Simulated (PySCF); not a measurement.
# C4H9Ga: NMR shifts at several levels of theory, part 2 of 2

PySCF 2.14.0. Atoms count from 0. Earlier steps stand in the parts before.

## 9. NMR shieldings: wB97X-D/pcSseg-1

The job: settings as JSON, then the geometry in Å.

```
{"job": {"kind": "nmr", "xc": "wB97X-D", "basis": "pcSseg-1", "pop": false}, "charge": 0, "multiplicity": 1}
C     -2.410616     0.252520     0.502100
C     -1.604512    -0.866360    -0.067883
C     -0.277837    -0.880239    -0.300318
Ga     0.999853     0.556919     0.048602
C      2.898500     0.285646    -0.400797
H     -3.198344     0.562625    -0.205386
H     -1.795672     1.130165     0.744900
H     -2.932709    -0.072534     1.417937
H     -2.190675    -1.765088    -0.316797
H      0.118974    -1.811007    -0.728773
H      0.537739     1.914217     0.707524
H      3.395719     1.231006    -0.665014
H      3.426415    -0.124156     0.477534
H      3.029520    -0.430591    -1.226049
```

Level: GIAO wB97X-D/pcSseg-1 NMR shielding, non-relativistic, gas phase.

The program printed:

```text
coarse grid: 50384 points
cycle   1  E = -2082.3802120017  dE = -2.834e-01  |g| = 9.183e-01  |ddm| = 3.261e+00
cycle   2  E = -2082.3826950025  dE = -2.483e-03  |g| = 9.161e-01  |ddm| = 8.352e-01
cycle   3  E = -2082.4596473810  dE = -7.695e-02  |g| = 6.501e-02  |ddm| = 4.581e-01
cycle   4  E = -2082.4600688426  dE = -4.215e-04  |g| = 2.050e-02  |ddm| = 5.191e-02
cycle   5  E = -2082.4601803694  dE = -1.115e-04  |g| = 3.376e-03  |ddm| = 2.015e-02
cycle   6  E = -2082.4601857569  dE = -5.387e-06  |g| = 7.332e-04  |ddm| = 8.761e-03
final grid: 106472 points
cycle   7  E = -2082.4601994243  dE = -1.895e-06  |g| = 9.173e-04  |ddm| = 2.617e-03
cycle   8  E = -2082.4601994974  dE = -7.307e-08  |g| = 7.849e-04  |ddm| = 1.281e-03
cycle   9  E = -2082.4601996299  dE = -1.325e-07  |g| = 9.907e-05  |ddm| = 5.561e-04
cycle  10  E = -2082.4601996323  dE = -2.405e-09  |g| = 5.432e-05  |ddm| = 1.268e-04
cycle  11  E = -2082.4601996332  dE = -8.695e-10  |g| = 9.739e-06  |ddm| = 5.472e-05
converged SCF energy = -2082.4601996332

GIAO shielding tensors (ppm)
atom      isotropic    diamagn.    paramagn.     s11        s22        s33       span
  0 C      161.786     248.982     -87.196    145.989    157.763    181.606     35.618
  1 C       21.738     254.938    -233.200   -108.099     20.845    152.467    260.566
  2 C       41.500     260.390    -218.890    -78.368     41.599    161.271    239.639
  3 Ga    1116.741    2639.328   -1522.586    864.194   1129.521   1356.509    492.316
  4 C      187.027     253.281     -66.254    169.650    190.437    200.995     31.345
  5 H       29.559      28.212       1.347     26.376     27.083     35.217      8.841
  6 H       28.550      31.371      -2.821     23.557     29.505     32.589      9.031
  7 H       29.563      28.211       1.352     26.375     27.079     35.236      8.860
  8 H       24.348      30.206      -5.858     22.142     23.154     27.748      5.606
  9 H       25.046      32.793      -7.747     22.825     23.728     28.585      5.760
 10 H       25.029      29.462      -4.433     20.028     21.454     33.604     13.576
 11 H       30.983      28.869       2.114     26.350     28.217     38.380     12.030
 12 H       31.466      29.347       2.119     27.410     27.975     39.013     11.603
 13 H       31.006      30.611       0.395     26.240     28.744     38.034     11.794
```

Run time: 21 s. Hardware: 1 thread of Arm Neoverse V1, shared host; peak memory 0.88 GiB.

In short: δ C1 162.8, C2 143.0, C0 22.8, C4 -2.5, H8 7.03, H10 6.35 ppm.

## 10. NMR shieldings: LC-wPBE/pcSseg-1

Same as in step 9 but for these lines:

```diff
@@ -1,2 +1,2 @@
-{"job": {"kind": "nmr", "xc": "wB97X-D", "basis": "pcSseg-1", "pop": false}, "charge": 0, "multiplicity": 1}
+{"job": {"kind": "nmr", "xc": "LC-wPBE", "basis": "pcSseg-1", "pop": false}, "charge": 0, "multiplicity": 1}
 C     -2.410616     0.252520     0.502100
```

Level: GIAO LC-wPBE/pcSseg-1 NMR shielding, non-relativistic, gas phase.

The program printed:

```text
coarse grid: 50384 points
cycle   1  E = -2082.0147639194  dE = -2.273e-01  |g| = 9.970e-01  |ddm| = 3.246e+00
cycle   2  E = -2082.0246433893  dE = -9.879e-03  |g| = 9.711e-01  |ddm| = 8.211e-01
cycle   3  E = -2082.0989985275  dE = -7.436e-02  |g| = 6.753e-02  |ddm| = 4.440e-01
cycle   4  E = -2082.0996706142  dE = -6.721e-04  |g| = 1.722e-02  |ddm| = 6.808e-02
cycle   5  E = -2082.0997601564  dE = -8.954e-05  |g| = 5.801e-03  |ddm| = 2.231e-02
cycle   6  E = -2082.0997716020  dE = -1.145e-05  |g| = 1.535e-03  |ddm| = 1.029e-02
cycle   7  E = -2082.0997722986  dE = -6.966e-07  |g| = 5.623e-04  |ddm| = 1.513e-03
final grid: 106472 points
cycle   8  E = -2082.0998000797  dE = -8.880e-08  |g| = 4.798e-04  |ddm| = 1.371e-03
cycle   9  E = -2082.0998001210  dE = -4.129e-08  |g| = 4.995e-04  |ddm| = 6.320e-04
cycle  10  E = -2082.0998001646  dE = -4.353e-08  |g| = 4.264e-05  |ddm| = 3.369e-04
cycle  11  E = -2082.0998001661  dE = -1.541e-09  |g| = 2.824e-05  |ddm| = 1.025e-04
cycle  12  E = -2082.0998001665  dE = -4.256e-10  |g| = 4.274e-06  |ddm| = 6.696e-05
converged SCF energy = -2082.0998001665

GIAO shielding tensors (ppm)
atom      isotropic    diamagn.    paramagn.     s11        s22        s33       span
  0 C      166.665     248.486     -81.821    151.739    162.552    185.703     33.964
  1 C       22.383     254.283    -231.900   -115.005     22.900    159.253    274.258
  2 C       44.262     260.639    -216.378    -79.209     43.317    168.677    247.886
  3 Ga    1119.103    2638.602   -1519.499    876.766   1132.949   1347.595    470.829
  4 C      192.053     253.416     -61.364    175.725    194.580    205.853     30.128
  5 H       29.555      28.188       1.367     26.259     26.950     35.454      9.195
  6 H       28.557      31.039      -2.482     23.403     29.426     32.843      9.440
  7 H       29.558      28.188       1.370     26.256     26.947     35.470      9.215
  8 H       24.268      30.242      -5.974     22.050     22.940     27.814      5.765
  9 H       25.003      32.810      -7.807     22.948     23.445     28.616      5.667
 10 H       25.190      29.250      -4.060     20.130     21.639     33.801     13.671
 11 H       30.961      28.764       2.197     26.128     28.088     38.666     12.538
 12 H       31.437      29.237       2.199     27.204     27.823     39.282     12.078
 13 H       30.981      30.501       0.481     26.014     28.622     38.308     12.294
```

It took 29 s on 1 thread of Arm Neoverse V1, shared host; peak memory 0.85 GiB.

In short: δ C1 166.2, C2 144.3, C0 21.9, C4 -3.5, H8 7.06, H9 6.32 ppm.

## 11. NMR shieldings: PBE0/6-31G

Same as in step 10 but for these lines:

```diff
@@ -1,2 +1,2 @@
-{"job": {"kind": "nmr", "xc": "LC-wPBE", "basis": "pcSseg-1", "pop": false}, "charge": 0, "multiplicity": 1}
+{"job": {"kind": "nmr", "xc": "PBE0", "basis": "6-31G", "pop": true}, "charge": 0, "multiplicity": 1}
 C     -2.410616     0.252520     0.502100
```

With the program's defaults for keys left out, this is: GIAO PBE0/6-31G NMR shielding, non-relativistic, gas phase.

The program printed:

```text
coarse grid: 50384 points
cycle   1  E = -2081.7808062107  dE = -2.971e-01  |g| = 4.667e-01  |ddm| = 3.284e+00
cycle   2  E = -2081.7625272118  dE =  1.828e-02  |g| = 5.295e-01  |ddm| = 9.813e-01
cycle   3  E = -2081.8405472708  dE = -7.802e-02  |g| = 5.641e-02  |ddm| = 5.671e-01
cycle   4  E = -2081.8412048519  dE = -6.576e-04  |g| = 2.893e-02  |ddm| = 8.241e-02
cycle   5  E = -2081.8414310012  dE = -2.261e-04  |g| = 5.953e-03  |ddm| = 3.098e-02
cycle   6  E = -2081.8414376025  dE = -6.601e-06  |g| = 1.258e-03  |ddm| = 5.634e-03
final grid: 106472 points
cycle   7  E = -2081.8414733251  dE =  7.329e-08  |g| = 1.491e-03  |ddm| = 2.991e-03
cycle   8  E = -2081.8414728331  dE =  4.920e-07  |g| = 2.057e-03  |ddm| = 3.200e-03
cycle   9  E = -2081.8414737749  dE = -9.418e-07  |g| = 3.219e-04  |ddm| = 1.987e-03
cycle  10  E = -2081.8414738013  dE = -2.639e-08  |g| = 2.165e-05  |ddm| = 2.941e-04
cycle  11  E = -2081.8414738014  dE = -1.701e-10  |g| = 5.506e-06  |ddm| = 4.000e-05
converged SCF energy = -2081.8414738014

GIAO shielding tensors (ppm)
atom      isotropic    diamagn.    paramagn.     s11        s22        s33       span
  0 C      176.800     248.779     -71.979    161.964    172.039    196.397     34.433
  1 C       50.238     251.130    -200.892    -64.014     45.248    169.482    233.496
  2 C       63.257     252.936    -189.679    -45.346     61.959    173.157    218.503
  3 Ga    1551.183    2631.345   -1080.161   1365.698   1605.796   1682.057    316.359
  4 C      197.463     247.412     -49.948    177.993    203.924    210.473     32.480
  5 H       30.666      29.332       1.333     27.277     28.313     36.407      9.130
  6 H       29.570      30.575      -1.004     24.157     30.851     33.703      9.547
  7 H       30.671      29.338       1.333     27.277     28.299     36.437      9.161
  8 H       25.408      29.265      -3.857     23.245     24.907     28.071      4.826
  9 H       26.151      30.797      -4.646     24.402     24.947     29.105      4.703
 10 H       25.143      30.110      -4.967     20.812     20.824     33.793     12.981
 11 H       32.048      29.072       2.976     27.203     29.062     39.878     12.675
 12 H       32.693      29.157       3.536     28.066     29.365     40.647     12.580
 13 H       32.122      29.456       2.666     27.000     30.135     39.232     12.232
```

Run time: 8.6 s. Hardware: 1 thread of Arm Neoverse V1, shared host; peak memory 0.49 GiB.

Key values: δ C1 149.3, C2 136.3, C0 22.7, C4 2.1, H10 7.47, H8 7.20 ppm.

## 12. Run by run: NMR shifts

Shifts (ppm) of some atoms, chosen among heavy atoms and hydrogens apart, with basis size and wall time:

| run | C1 | C2 | C0 | C4 | H8 | H10 | Ga3 | functions | time |
| --- | --- | --- | --- | --- | --- | --- | --- | --- | --- |
| PBE0/pcSseg-1 | 162.2 | 144.2 | 23.2 | -2.5 | 7.12 | 6.39 | 573 | 154 | 16 s |
| mPW1PW91/pcSseg-1 | 162.2 | 144.1 | 23.3 | -2.3 | 7.09 | 6.36 | 571 | 154 | 17 s |
| WP04/pcSseg-1 | 159.6 | 144.1 | 23.4 | -1.3 | 6.63 | 5.47 | 494 | 154 | 16 s |
| B97-2/pcSseg-1 | 158.4 | 140.6 | 23.1 | -2.2 | 7.05 | 6.29 | 560 | 154 | 16 s |
| BHandHLYP/pcSseg-1 | 164.4 | 144.6 | 22.3 | -3.9 | 7.00 | 6.04 | 541 | 154 | 16 s |
| CAM-B3LYP/pcSseg-1 | 165.1 | 146.7 | 22.2 | -2.7 | 7.01 | 6.39 | 606 | 154 | 23 s |
| wB97X-D/pcSseg-1 | 162.8 | 143.0 | 22.8 | -2.5 | 7.03 | 6.35 | 597 | 154 | 21 s |
| LC-wPBE/pcSseg-1 | 166.2 | 144.3 | 21.9 | -3.5 | 7.06 | 6.14 | 587 | 154 | 29 s |
| PBE0/6-31G | 149.3 | 136.3 | 22.7 | 2.1 | 7.20 | 7.47 | 491 | 81 | 8.6 s |

## 13. What came out

This closing draws on all 2 parts.

```
                                                              quantity                             value
                                                           point group                                C1
                                  rotational constants (main isotopes)             10.33, 1.55, 1.37 GHz
                                ¹³C shifts against TMS (PBE0/pcSseg-1)      162.2, 144.2, 23.2, -2.5 ppm
¹H shifts against TMS (PBE0/pcSseg-1, means over atoms taken as alike)  7.12, 6.43, 6.39, 2.19, 0.22 ppm
                             ⁷¹Ga shifts against GaH4- (PBE0/pcSseg-1)                           573 ppm
                                             range of the shift of Ga3                    491 to 606 ppm
```

In words: Single values in the summary come from the first sound run of each kind (PBE0/pcSseg-1), which need not be the best level. The start of the PBE0/def2-SVP relaxation was shaken at random by about 0.01 Å, so part of the energy gained, and of the first lengths quoted, undoes that. Over 8 steps the energy fell by 0.217 eV; of the close pairs, C2–Ga3 changed most, 2.058 to 1.954 Å. At PBE0/pcSseg-1: The widest tensor belongs to Ga3: span 462 ppm, with a paramagnetic part of -1502 ppm. Across the 9 runs the shift of Ga3 moves most, between 491 (PBE0/6-31G) and 606 ppm (CAM-B3LYP/pcSseg-1). Spin-orbit coupling is left out, which matters for shieldings and couplings at and beside the heavy atoms.
